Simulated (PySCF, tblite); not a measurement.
# C5H7F3Ge: geometry, infrared bands and NMR shifts

What infrared bands and NMR shifts should C5H7F3Ge (`C#C[C@@H]([GeH2][CH3])C(F)(F)F`) show?

The runs use tblite 0.8.0 and PySCF 2.14.0, with density-fitted response routines of our own; the level of theory stands in each step. All values are computed, except where a source is named. Atoms are numbered from 0 throughout.

## (1) The starting structure

16 atoms, charge 0, multiplicity 1; geometry from: force field or distance geometry start.

Bonds of the start (Å): C0–C1 1.21, C1–C2 1.48, C2–Ge3 1.92, Ge3–C4 1.91, C2–C5 1.53, C5–F6 1.36, C5–F7 1.39, C5–F8 1.39, C0–H9 1.08, C2–H10 1.09, Ge3–H11 1.56, Ge3–H12 1.57, C4–H13 1.12, C4–H14 1.12, C4–H15 1.11.

## (2) Optimising the geometry with GFN2-xTB

Job settings and geometry (Å):

```
{"job": {"kind": "relax", "xc": "GFN2-xTB", "basis": "xTB"}, "charge": 0, "multiplicity": 1}
C     -1.852300     2.274000     0.425100
C     -1.324100     1.246100     0.060200
C     -0.652300    -0.008600    -0.330300
Ge     0.888300    -0.295300     0.787300
C      2.567600     0.042200    -0.067000
C     -1.640600    -1.132700     0.003100
F     -2.823000    -1.001700    -0.654700
F     -1.766100    -1.153000     1.384300
F     -1.009100    -2.311000    -0.380400
H     -2.332300     3.179700     0.750500
H     -0.442000    -0.030800    -1.404000
H      0.846200    -1.789700     1.246900
H      0.732800     0.634500     2.044800
H      3.186200     0.696800     0.599900
H      2.488200     0.567600    -1.051100
H      3.125000    -0.909200    -0.158500
```

The run is started by

```bash
OMP_NUM_THREADS=1 python probes_run.py task.json out
```

One launch serves the whole session: the jobs run in the order shown.

Output:

```text
step      E/eV     max force
  0    -824.82768    2.314
  1    -825.13015    1.825
  2    -825.04619    6.347
  3    -825.28139    0.567
  4    -825.29576    0.323
  5    -825.31571    0.233
  6    -825.32004    0.239
  7    -825.33014    0.242
  8    -825.33375    0.146
  9    -825.33681    0.120
 10    -825.33861    0.118
 11    -825.34042    0.146
 12    -825.34182    0.117
 13    -825.34289    0.084
 14    -825.34368    0.075
 15    -825.34442    0.077
 16    -825.34522    0.069
 17    -825.34613    0.073
 18    -825.34724    0.091
 19    -825.34861    0.113
 20    -825.35015    0.110
 21    -825.35161    0.093
 22    -825.35283    0.088
 23    -825.35388    0.070
 24    -825.35485    0.085
 25    -825.35579    0.077
 26    -825.35674    0.108
 27    -825.35765    0.106
 28    -825.35840    0.062
 29    -825.35895    0.063
 30    -825.35939    0.058
 31    -825.35985    0.080
 32    -825.36036    0.069
 33    -825.36080    0.046
 34    -825.36113    0.050
 35    -825.36145    0.066
 36    -825.36191    0.092
 37    -825.36253    0.093
 38    -825.36311    0.060
 39    -825.36349    0.042
 40    -825.36377    0.049
 41    -825.36417    0.064
 42    -825.36483    0.083
 43    -825.36569    0.078
 44    -825.36643    0.059
 45    -825.36700    0.067
 46    -825.36769    0.082
 47    -825.36869    0.113
 48    -825.37009    0.126
 49    -825.37147    0.128
 50    -825.37248    0.100
 51    -825.37401    0.083
 52    -825.37560    0.097
 53    -825.37717    0.089
 54    -825.37950    0.122
 55    -825.38106    0.162
 56    -825.38170    0.244
 57    -825.38476    0.122
 58    -825.38694    0.095
 59    -825.39384    0.304
 60    -825.39645    0.115
 61    -825.39870    0.105
 62    -825.39699    0.433
 63    -825.40369    0.095
 64    -825.40495    0.094
 65    -825.40661    0.142
 66    -825.40752    0.087
 67    -825.40946    0.084
 68    -825.41076    0.078
 69    -825.41182    0.082
 70    -825.41238    0.089
 71    -825.41323    0.097
 72    -825.41418    0.085
 73    -825.41502    0.077
 74    -825.41559    0.059
 75    -825.41603    0.053
 76    -825.41647    0.047
 77    -825.41699    0.063
 78    -825.41749    0.090
 79    -825.41791    0.085
 80    -825.41841    0.061
 81    -825.41903    0.046
 82    -825.41934    0.053
 83    -825.41964    0.052
 84    -825.41985    0.045
 85    -825.42020    0.056
 86    -825.42064    0.058
 87    -825.42107    0.046
 88    -825.42137    0.036
 89    -825.42157    0.038
 90    -825.42176    0.052
 91    -825.42197    0.053
 92    -825.42223    0.035
 93    -825.42244    0.037
 94    -825.42270    0.042
 95    -825.42305    0.044
 96    -825.42346    0.059
 97    -825.42373    0.034
 98    -825.42401    0.036
 99    -825.42414    0.028
100    -825.42429    0.024
101    -825.42449    0.028
102    -825.42485    0.035
103    -825.42512    0.033
104    -825.42533    0.025
105    -825.42544    0.062
106    -825.42551    0.043
107    -825.42557    0.032
108    -825.42589    0.030
109    -825.42608    0.037
110    -825.42638    0.040
111    -825.42661    0.033
112    -825.42683    0.031
113    -825.42700    0.030
114    -825.42715    0.027
115    -825.42728    0.027
116    -825.42739    0.026
117    -825.42752    0.031
118    -825.42768    0.031
119    -825.42783    0.025
120    -825.42792    0.024
121    -825.42804    0.023
122    -825.42817    0.031
123    -825.42829    0.024
124    -825.42839    0.025
125    -825.42849    0.032
126    -825.42863    0.035
127    -825.42888    0.054
128    -825.42926    0.058
129    -825.42973    0.042
130    -825.43021    0.045
131    -825.43065    0.040
132    -825.43105    0.047
133    -825.43145    0.039
134    -825.43180    0.034
135    -825.43209    0.040
136    -825.43229    0.074
137    -825.43253    0.061
138    -825.43275    0.037
139    -825.43285    0.032
140    -825.43293    0.025
141    -825.43299    0.018
142    -825.43305    0.015
143    -825.43307    0.013
144    -825.43309    0.012
145    -825.43311    0.014
146    -825.43314    0.015
147    -825.43317    0.017
148    -825.43322    0.019
149    -825.43328    0.018
150    -825.43334    0.019
151    -825.43341    0.018
152    -825.43349    0.020
153    -825.43359    0.028
154    -825.43371    0.028
155    -825.43387    0.029
156    -825.43404    0.032
157    -825.43419    0.031
158    -825.43431    0.023
159    -825.43439    0.033
160    -825.43446    0.025
161    -825.43453    0.019
162    -825.43460    0.025
163    -825.43465    0.012
164    -825.43471    0.010
165    -825.43477    0.012
166    -825.43479    0.011
167    -825.43481    0.020
168    -825.43484    0.016
169    -825.43488    0.016
170    -825.43492    0.014
171    -825.43497    0.018
172    -825.43501    0.031
173    -825.43503    0.029
174    -825.43507    0.026
175    -825.43511    0.012
176    -825.43514    0.009
```

Hardware: 1 thread of Arm Neoverse N1, shared host.

The steps of the relaxation: (not every step is listed) (the energy doesn't fall at every step)

| step | energy from step 0 (eV) | largest force (eV/Å) |
| --- | --- | --- |
| 0 | 0.0000 | 2.3136 |
| 1 | -0.3025 | 1.8254 |
| 2 | -0.2185 | 6.3467 |
| 3 | -0.4537 | 0.5666 |
| 4 | -0.4681 | 0.3227 |
| 5 | -0.4880 | 0.2326 |
| 6 | -0.4924 | 0.2386 |
| 7 | -0.5025 | 0.2420 |
| 8 | -0.5061 | 0.1462 |
| 24 | -0.5272 | 0.0845 |
| 40 | -0.5361 | 0.0486 |
| 56 | -0.5540 | 0.2438 |
| 72 | -0.5865 | 0.0852 |
| 88 | -0.5937 | 0.0359 |
| 104 | -0.5977 | 0.0245 |
| 120 | -0.6002 | 0.0238 |
| 136 | -0.6046 | 0.0736 |
| 152 | -0.6058 | 0.0201 |
| 168 | -0.6072 | 0.0164 |
| 171 | -0.6073 | 0.0175 |
| 172 | -0.6073 | 0.0308 |
| 173 | -0.6073 | 0.0290 |
| 174 | -0.6074 | 0.0258 |
| 175 | -0.6074 | 0.0118 |
| 176 | -0.6075 | 0.0088 |

Close pairs (by a distance rule), those that changed most:

| bond | before (Å) | after (Å) | change (Å) |
| --- | --- | --- | --- |
| C2–Ge3 | 1.925 | 2.012 | +0.087 |
| Ge3–H12 | 1.572 | 1.499 | -0.073 |
| Ge3–H11 | 1.564 | 1.503 | -0.061 |
| Ge3–C4 | 1.914 | 1.966 | +0.052 |
| C5–F7 | 1.387 | 1.343 | -0.044 |
| C5–F8 | 1.391 | 1.350 | -0.040 |
| C4–H13 | 1.121 | 1.085 | -0.035 |
| C1–C2 | 1.476 | 1.442 | -0.034 |

The final coordinates are the input of the step that follows.

## (3) Infrared spectrum with GFN2-xTB

Job settings and geometry (Å):

```
{"job": {"kind": "ir", "xc": "GFN2-xTB", "basis": "xTB"}, "charge": 0, "multiplicity": 1}
C     -1.304052     2.272553    -0.199880
C     -1.036528     1.107969    -0.271072
C     -0.685543    -0.290413    -0.308044
Ge     0.977058    -0.680367     0.756101
C      2.369682     0.557327     0.129734
C     -1.765132    -1.128870     0.309747
F     -2.954364    -1.052363    -0.303898
F     -1.976230    -0.817789     1.598945
F     -1.417579    -2.433611     0.298535
H     -1.555257     3.290073    -0.160190
H     -0.566640    -0.617970    -1.345161
H      1.332913    -2.121901     0.521640
H      0.661358    -0.481402     2.207971
H      3.296447     0.411668     0.675293
H      2.044764     1.584419     0.274564
H      2.571505     0.409622    -0.928211
```

Output:

```text
mode    cm-1     km/mol
  1      14.1      0.17
  2      59.1      0.04
  3      91.9      0.08
  4     112.6      1.74
  5     116.9      0.35
  6     141.1      0.19
  7     154.6      5.80
  8     279.7     10.60
  9     294.9      0.45
 10     339.3      3.90
 11     396.5     27.21
 12     406.8     11.26
 13     460.3      1.94
 14     502.0     13.67
 15     569.7     25.98
 16     591.4     45.57
 17     598.9      6.69
 18     621.8     55.75
 19     664.3    116.49
 20     675.7     11.78
 21     712.5     18.75
 22     796.4    218.74
 23     821.3     69.04
 24     830.3     80.37
 25     848.6     56.29
 26    1005.7    234.28
 27    1020.5     91.21
 28    1052.7    159.57
 29    1111.8    190.12
 30    1177.4    177.67
 31    1250.5    121.34
 32    1327.7      9.63
 33    1447.5      1.15
 34    1452.6      0.63
 35    1976.8    231.01
 36    2045.8    431.41
 37    2285.1     19.57
 38    2931.7     16.66
 39    3015.5     16.44
 40    3019.6     15.62
 41    3038.5     14.76
 42    3399.0     13.89
```

Which atoms move in the most intense modes:

| cm⁻¹ | km/mol | atoms |
| --- | --- | --- |
| 796 | 218.7 | H13 30 %, H11 18 %, H12 17 %, C4 12 % |
| 1006 | 234.3 | C5 48 %, H10 20 % |
| 1053 | 159.6 | C5 32 %, H10 28 %, C2 19 % |
| 1112 | 190.1 | H10 46 %, C5 24 %, C2 22 % |
| 1177 | 177.7 | C5 60 %, H10 25 % |
| 1250 | 121.3 | C2 39 %, H10 37 %, C5 20 % |
| 1977 | 231.0 | H11 72 %, H12 27 % |
| 2046 | 431.4 | H12 72 %, H11 27 % |

## (4) Nuclear shieldings: PBE0/pcSseg-1

Settings changed since step 3:

```diff
@@ -1,2 +1,2 @@
-{"job": {"kind": "ir", "xc": "GFN2-xTB", "basis": "xTB"}, "charge": 0, "multiplicity": 1}
+{"job": {"kind": "nmr", "xc": "PBE0", "basis": "pcSseg-1"}, "charge": 0, "multiplicity": 1}
 C     -1.304052     2.272553    -0.199880
```

Method: GIAO PBE0/pcSseg-1 NMR shielding, non-relativistic, gas phase.

Output:

```text
coarse grid: 66520 points
cycle   1  E = -2569.9737729852  dE =  6.041e-01  |g| = 1.265e+00  |ddm| = 3.849e+00
cycle   2  E = -2569.7881678639  dE =  1.856e-01  |g| = 1.645e+00  |ddm| = 1.679e+00
cycle   3  E = -2570.1671823026  dE = -3.790e-01  |g| = 2.199e-01  |ddm| = 1.069e+00
cycle   4  E = -2570.1732286296  dE = -6.046e-03  |g| = 1.320e-01  |ddm| = 2.350e-01
cycle   5  E = -2570.1770303357  dE = -3.802e-03  |g| = 3.487e-02  |ddm| = 9.984e-02
cycle   6  E = -2570.1772638981  dE = -2.336e-04  |g| = 5.582e-03  |ddm| = 2.507e-02
cycle   7  E = -2570.1772695117  dE = -5.614e-06  |g| = 9.929e-04  |ddm| = 5.618e-03
final grid: 141496 points
cycle   8  E = -2570.1772828977  dE = -7.465e-08  |g| = 9.900e-04  |ddm| = 4.274e-03
cycle   9  E = -2570.1772828201  dE =  7.766e-08  |g| = 1.224e-03  |ddm| = 1.904e-03
cycle  10  E = -2570.1772830875  dE = -2.674e-07  |g| = 2.264e-04  |ddm| = 9.879e-04
cycle  11  E = -2570.1772830987  dE = -1.122e-08  |g| = 6.238e-05  |ddm| = 1.906e-04
cycle  12  E = -2570.1772830996  dE = -8.804e-10  |g| = 8.380e-06  |ddm| = 4.775e-05
converged SCF energy = -2570.1772830996

GIAO shielding tensors (ppm)
atom      isotropic    diamagn.    paramagn.     s11        s22        s33       span
  0 C      105.949     257.727    -151.779     28.165     40.432    249.249    221.084
  1 C      105.773     261.850    -156.078      6.238     16.315    294.765    288.527
  2 C      158.992     247.233     -88.242    142.695    155.459    178.822     36.127
  3 Ge    1450.033    2755.243   -1305.210   1366.794   1444.168   1539.135    172.340
  4 C      194.556     250.613     -56.057    188.533    196.703    198.432      9.899
  5 C       50.776     244.295    -193.519     41.572     52.879     57.875     16.303
  6 F      246.504     470.569    -224.065    160.954    241.296    337.263    176.309
  7 F      248.950     474.521    -225.571    163.660    250.448    332.742    169.082
  8 F      240.156     474.040    -233.883    155.026    235.659    329.784    174.758
  9 H       29.957      34.215      -4.259     24.348     24.878     40.644     16.296
 10 H       28.837      29.476      -0.639     25.979     26.916     33.616      7.637
 11 H       27.298      29.423      -2.125     19.869     23.401     38.625     18.755
 12 H       27.360      29.363      -2.002     20.230     23.925     37.926     17.696
 13 H       31.439      27.918       3.521     25.888     27.623     40.806     14.918
 14 H       30.884      30.686       0.198     24.897     29.605     38.150     13.253
 15 H       31.392      30.087       1.305     26.101     28.429     39.645     13.544
```

It took 71 s on 1 thread of Arm Neoverse N1, shared host; peak memory 0.87 GiB.

Shifts follow as δ = σ(reference) − σ, with reference shieldings (ppm) from runs at the same level and on the same kind of geometry: 1H TMS 31.72, 13C TMS 186.9, 19F CFCl3 170.9, 73Ge GeMe4 1331. The references are single molecules in the gas phase, so shifts against H2O, NH3, PH3, H3PO4 or CFCl3 are not on the usual liquid scales and can be off by tens of ppm. Atoms listed in one row are averaged.

| atoms | environment | σ (ppm) | δ (ppm) |
| --- | --- | --- | --- |
| C5 | CF3 carbon | 50.8 | 136.1 |
| C1 | alkyne carbon | 105.8 | 81.2 |
| C0 | terminal alkyne carbon | 105.9 | 81.0 |
| C2 | propargylic sp3 CH bonded to Ge | 159.0 | 27.9 |
| C4 | methyl carbon bonded to Ge | 194.6 | -7.6 |
| H11 | hydrogen on a germanium bonded to 2 C | 27.30 | 4.42 |
| H12 | hydrogen on a germanium bonded to 2 C | 27.36 | 4.36 |
| H10 | hydrogen on a propargylic sp3 CH bonded to Ge | 28.84 | 2.88 |
| H9 | hydrogen on a terminal alkyne carbon | 29.96 | 1.76 |
| H13, H14, H15 | hydrogen on a methyl carbon bonded to Ge | 31.24 | 0.48 |
| Ge3 | germanium bonded to 2 C, 2 H | 1450 | -119 |
| F6, F7, F8 | fluorine of a CF3 group | 245.2 | -74.3 |

The run also stored atomic charges by several schemes (e):

| atoms | Mulliken | IAO | Hirshfeld | ESP fit |
| --- | --- | --- | --- | --- |
| C0 | -0.38 | -0.23 | -0.11 | -0.45 |
| C1 | 0.35 | -0.03 | -0.05 | 0.11 |
| C2 | -0.63 | -0.40 | -0.12 | -0.42 |
| Ge3 | 0.42 | 0.67 | 0.35 | 0.58 |
| C4 | -0.54 | -0.68 | -0.20 | -0.63 |
| C5 | 0.88 | 0.81 | 0.26 | 0.49 |
| F6, F7, F8 | -0.27 | -0.28 | -0.09 | -0.17 |

Mayer bond orders: C0–C1 2.51, C1–C2 0.92, C2–Ge3 0.79, Ge3–C4 1.01, C2–C5 0.99, C5–F6 1.02, C5–F7 0.99, C5–F8 0.96.

## (5) What came out

| quantity | value |
| --- | --- |
| strongest single infrared mode (GFN2-xTB) | 2046 cm⁻¹, 431 km/mol |
| zero-point energy (GFN2-xTB) | 62.4 kcal/mol |
| 13C shifts against TMS (PBE0/pcSseg-1) | 136.1, 81.2, 81.0, 27.9, -7.6 ppm |
| 1H shifts against TMS (PBE0/pcSseg-1, means over atoms taken as alike) | 4.42, 4.36, 2.88, 1.76, 0.48 ppm |
| 73Ge shifts against GeMe4 (PBE0/pcSseg-1) | -119 ppm |
| 19F shifts against CFCl3 (PBE0/pcSseg-1, means over atoms taken as alike) | -74.3 ppm |

What this shows: Relaxing lowered the energy by 0.607 eV in 176 steps; the close pair that moved most is C2–Ge3, from 1.925 to 2.012 Å. All 42 modes are real, so the xTB geometry is a minimum. The strongest single mode, at 2046 cm⁻¹, moves mainly H12. Unscaled tight-binding wavenumbers are off by several per cent, some by more. Its intensities can rank the bands wrongly. At PBE0/pcSseg-1: Shielding is most anisotropic at C1 (span 289 ppm, paramagnetic term -156 ppm). Spin-orbit coupling is left out, which matters for shieldings and couplings at and beside the heavy atoms.
